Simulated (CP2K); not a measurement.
**Two attempts at C2H4Cl2Si (SMILES [SiH3]/C(Cl)=C/Cl)**

Wanted: energy and forces of C2H4Cl2Si, PM6.

The results are computed with CP2K 2026.2.

### 1 The molecule

C2H4Cl2Si has 9 atoms, charge 0, and is taken as a singlet. SMILES: `[SiH3]/C(Cl)=C/Cl`. The coordinates come from a GFN2-xTB relaxation.

Bond lengths: Si1–C2 1.895 Å, C2–Cl3 1.729 Å, C2–C4 1.325 Å, C4–Cl5 1.719 Å, Si1–H6 1.462 Å, Si1–H7 1.461 Å, Si1–H8 1.461 Å, C4–H9 1.078 Å. Some angles: Si1–C2–Cl3 113.9°, Si1–C2–C4 125.7°, Cl3–C2–C4 120.4°, C2–C4–Cl5 124.9°, C2–Si1–H6 107.6°, C2–Si1–H7 107.4°, C2–Si1–H8 107.4°, C2–C4–H9 121.1°, Cl5–C4–H9 114.0°, H6–Si1–H7 111.6°.

### 2 First attempt

Input file molecule.xyz:

```xyz
9

Si    -0.755360    -0.938250    -0.743240
C      0.514920     0.029210     0.276470
Cl     1.936510    -0.875200     0.663950
C      0.386040     1.283550     0.683770
Cl     1.552940     2.141860     1.609560
H     -1.889990    -0.051310    -0.993210
H     -0.101590    -1.340340    -1.986830
H     -0.405360    -0.938250    -0.743240
H     -0.495800     1.857170     0.447720
```

Input file gas.inp:

```
&GLOBAL
  PROJECT gas
  RUN_TYPE ENERGY_FORCE
  PRINT_LEVEL MEDIUM
&END GLOBAL

&FORCE_EVAL
  METHOD QUICKSTEP
  &DFT
    ! Quickstep
    &QS
      METHOD PM6
      EPS_DEFAULT 1.0E-10
      &SE
        &COULOMB
          CUTOFF [angstrom] 50
          RC_RANGE [angstrom] 0
        &END COULOMB
        &EXCHANGE
          CUTOFF [angstrom] 50
          RC_RANGE [angstrom] 0
        &END EXCHANGE
      &END SE
    &END QS
    &POISSON
      PERIODIC NONE
      POISSON_SOLVER ANALYTIC
    &END POISSON
    &SCF
      SCF_GUESS ATOMIC
      EPS_SCF 1.0E-06
      MAX_SCF 26
      &OT
        MINIMIZER DIIS
        PRECONDITIONER FULL_SINGLE_INVERSE
      &END OT
      &OUTER_SCF
        EPS_SCF 1.0E-06
        MAX_SCF 2
      &END OUTER_SCF
    &END SCF
    ! extra output
    &PRINT
      &MOMENTS
        PERIODIC F
        REFERENCE COM
        MAX_MOMENT 1
      &END MOMENTS
      &MO_CUBES
        NLUMO 5
        NHOMO -1
        WRITE_CUBE F
      &END MO_CUBES
      &HIRSHFELD OFF
      &END HIRSHFELD
    &END PRINT
  &END DFT
  &SUBSYS
    ! box in angstrom
    &CELL
      ABC 19.8 19.5 19.6
      PERIODIC NONE
    &END CELL
    &TOPOLOGY
      COORD_FILE_NAME molecule.xyz
      COORD_FILE_FORMAT XYZ
      &CENTER_COORDINATES
      &END CENTER_COORDINATES
    &END TOPOLOGY
  &END SUBSYS
  &PRINT
    &FORCES ON
    &END FORCES
  &END PRINT
&END FORCE_EVAL
```

Run with:

```
$ OMP_NUM_THREADS=1 cp2k.psmp -i gas.inp > gas.out 2>&1
```

Standard output:

```text
CP2K| version string:                                       CP2K version 2026.2
[...]
 GLOBAL| Method name                                                        CP2K
[...]
 GLOBAL| Run type                                                   ENERGY_FORCE
[...]
                             - Atoms:                                          9
[...]
                             - Spherical basis functions:                     39
[...]
 *** WARNING in particle_methods.F:720 :: The distance between the atoms 1 ***
 *** and 8 is only 0.350 angstrom and thus smaller than the threshold of   ***
 *** 0.500 angstrom                                                        ***
[...]
 Number of electrons:                                                         30
[...]
     1 OT DIIS     0.80E-01    0.0     0.19509488       242.3331158937  2.42E+02
[...]
    19 OT DIIS     0.80E-01    0.0     0.00000090       237.6249920130 -7.99E-11
  *** SCF run converged in    19 steps ***
  Core-core repulsion energy [eV]:                           9251.78802103725320
  Core Hamiltonian energy [eV]:                             -1377.44201077509888
  Two-electron integral energy [eV]:                        -2816.48227737036314
  Electronic energy [eV]:                                   -2785.68314946028067
  Total energy [eV]:                                         6466.10487157697207
  Atomic reference energy [eV]:                               880.71090484367187
  Heat of formation [kcal/mol]:                            169421.61004754103487
[...]
 SE_DIPOLE| Moment [Debye]          2.46811350       0.44367808       1.34184755
 SE_DIPOLE| Derivative [a.u.]       0.00000000       0.00000000       0.00000000
 *** WARNING in qs_scf_post_se.F:140 :: Printing of MO cube files not ***
 *** implemented for Semi-Empirical method.                           ***
 ENERGY| Total FORCE_EVAL ( QS ) energy [hartree]            237.624992012815483
 FORCES| Atomic forces [hartree/bohr]
 FORCES|   Atom     x               y               z               |f|
 FORCES|      1 -4.88107080E+03  2.48816216E-02 -1.10612387E-02   4.88107080E+03
 FORCES|      2  3.70094819E-02  4.19890530E-02  3.02936045E-02   6.36434191E-02
 FORCES|      3 -8.95629282E-04 -8.95707152E-04  3.35469935E-04   1.31033705E-03
 FORCES|      4 -9.38490670E-05  2.42810593E-03  1.34514833E-03   2.77739627E-03
 FORCES|      5  1.48311179E-03  1.02895252E-04  1.96114527E-03   2.46095485E-03
 FORCES|      6 -1.60211287E-02  1.35134777E-02 -8.12534763E-03   2.24791441E-02
 FORCES|      7  8.72106525E-04  2.32804561E-03 -4.42361083E-02   4.43059098E-02
 FORCES|      8  4.88105412E+03 -9.44713379E-02  2.87327158E-02   4.88105412E+03
 FORCES|      9 -5.67358616E-03  1.01238460E-02  7.54610753E-04   1.16297582E-02
 FORCES| Sum     1.21624932E-12  1.11022302E-15  4.51028104E-16
 FORCES| Total atomic force                                       1.21624991E-12
[...]
```

Run time: 0.86 s. Hardware: 1 thread of Arm Neoverse N1, shared host; peak memory 0.14 GiB.

### 3 Reading the log

The program ended normally, but the settings are unsound, so its numbers aren't properties of the molecule.

What is wrong: two atoms lie on top of or far too near each other. As the program read them, the closest atoms are 0.35 Å apart, against 1.08 Å in the sound input.

### 4 The mended input

Changes to molecule.xyz since step 2:

```diff
@@ -9,3 +9,3 @@
 H     -0.101590    -1.340340    -1.986830
-H     -0.405360    -0.938250    -0.743240
+H     -1.147650    -2.106690     0.041800
 H     -0.495800     1.857170     0.447720
```

Input file calc.inp:

```
&FORCE_EVAL
 METHOD Quickstep
 &DFT
  &QS
   METHOD PM6
   EPS_DEFAULT 1.0E-10
   &SE
    &COULOMB
     CUTOFF [angstrom] 50
     RC_RANGE [angstrom] 0
    &END COULOMB
    &EXCHANGE
     CUTOFF [angstrom] 50
     RC_RANGE [angstrom] 0
    &END EXCHANGE
   &END SE
  &END QS
  &POISSON
   PERIODIC NONE
   POISSON_SOLVER ANALYTIC
  &END POISSON
  &SCF
   SCF_GUESS ATOMIC
   EPS_SCF 1.0E-05
   MAX_SCF 50
   &OT
    MINIMIZER DIIS
    PRECONDITIONER FULL_SINGLE_INVERSE
    ENERGY_GAP 0.2
    LINESEARCH ADAPT
   &END OT
   &OUTER_SCF
    EPS_SCF 1.0E-05
    MAX_SCF 8
   &END OUTER_SCF
  &END SCF
  &PRINT
   &MOMENTS
    PERIODIC F
    REFERENCE COM
    MAX_MOMENT 1
   &END MOMENTS
   &MO_CUBES
    NLUMO 5
    NHOMO -1
    WRITE_CUBE F
   &END MO_CUBES
   &HIRSHFELD OFF
   &END HIRSHFELD
  &END PRINT
 &END DFT
 &SUBSYS
  &CELL
   ABC 19.8 20.2 19.6
   PERIODIC NONE
  &END CELL
  &TOPOLOGY
   COORD_FILE_NAME molecule.xyz
   COORD_FILE_FORMAT XYZ
   &CENTER_COORDINATES
   &END CENTER_COORDINATES
  &END TOPOLOGY
 &END SUBSYS
 &PRINT
  &FORCES ON
  &END FORCES
 &END PRINT
&END FORCE_EVAL
&GLOBAL
 PROJECT calc
 RUN_TYPE ENERGY_FORCE
 PRINT_LEVEL MEDIUM
&END GLOBAL
```

Run with:

```
$ OMP_NUM_THREADS=1 cp2k.psmp calc.inp > calc.out
```

Standard output:

```text
CP2K| version string:                                       CP2K version 2026.2
[...]
 GLOBAL| Method name                                                        CP2K
[...]
 GLOBAL| Run type                                                   ENERGY_FORCE
[...]
                             - Atoms:                                          9
[...]
                             - Spherical basis functions:                     39
[...]
 Number of electrons:                                                         30
[...]
     1 OT DIIS     0.80E-01    0.0     0.15920845       -27.6586797659 -2.77E+01
[...]
     6 OT DIIS     0.80E-01    0.0     0.00000483       -32.3680815949 -1.91E-08
  *** SCF run converged in     6 steps ***
  Core-core repulsion energy [eV]:                           1870.61399258490042
  Core Hamiltonian energy [eV]:                             -1375.23844926808806
  Two-electron integral energy [eV]:                        -2752.31167259285212
  Electronic energy [eV]:                                   -2751.39428556451367
  Total energy [eV]:                                         -880.78029297961348
  Atomic reference energy [eV]:                               880.71090484367187
  Heat of formation [kcal/mol]:                                -1.60012855462752
[...]
 SE_DIPOLE| Moment [Debye]          2.12329344       0.11219391       1.13416294
 SE_DIPOLE| Derivative [a.u.]       0.00000000       0.00000000       0.00000000
 *** WARNING in qs_scf_post_se.F:140 :: Printing of MO cube files not ***
 *** implemented for Semi-Empirical method.                           ***
 ENERGY| Total FORCE_EVAL ( QS ) energy [hartree]            -32.368081598795378
 FORCES| Atomic forces [hartree/bohr]
 FORCES|   Atom     x               y               z               |f|
 FORCES|      1  1.10631123E-02  4.62374060E-03  7.42307597E-03   1.41022512E-02
 FORCES|      2  5.24170536E-04 -1.10943893E-02 -4.05905890E-03   1.18252352E-02
 FORCES|      3  1.16207190E-03 -1.75127379E-03 -1.87661159E-05   2.10183805E-03
 FORCES|      4 -2.45102106E-04  3.91864940E-03  1.51350591E-03   4.20791971E-03
 FORCES|      5  2.51333129E-04 -1.66012941E-03 -5.44060398E-04   1.76499284E-03
 FORCES|      6 -5.25494609E-03  2.61864675E-03 -1.71683755E-03   6.11713171E-03
 FORCES|      7  1.43607819E-03 -1.69144963E-03 -5.88863981E-03   6.29280551E-03
 FORCES|      8 -2.94513814E-03 -4.91141156E-03  2.63802003E-03   6.30515280E-03
 FORCES|      9 -5.99157974E-03  9.94761693E-03  6.52760873E-04   1.16310020E-02
 FORCES| Sum     3.74700271E-16  2.77555756E-16  5.25621213E-16
 FORCES| Total atomic force                                       7.02648668E-16
[...]
```

Wall time 1 s (1 thread of Arm Neoverse N1, shared host); peak memory 0.14 GiB.

### 5 Results

Level: PM6.

```
                                 quantity          value
                             total energy   -32.36808 Eh
                            dipole moment         2.41 D
heat of formation at this unrelaxed shape  -1.6 kcal/mol
                 largest force on an atom     0.725 eV/Å
```

**Reading.** The first attempt's energy was +7346.886 eV off this one. Mulliken charges run from -0.27 on C2 to +0.31 on Si1. The largest force is 0.73 eV/Å: the shape isn't a stationary point for this species at this level.
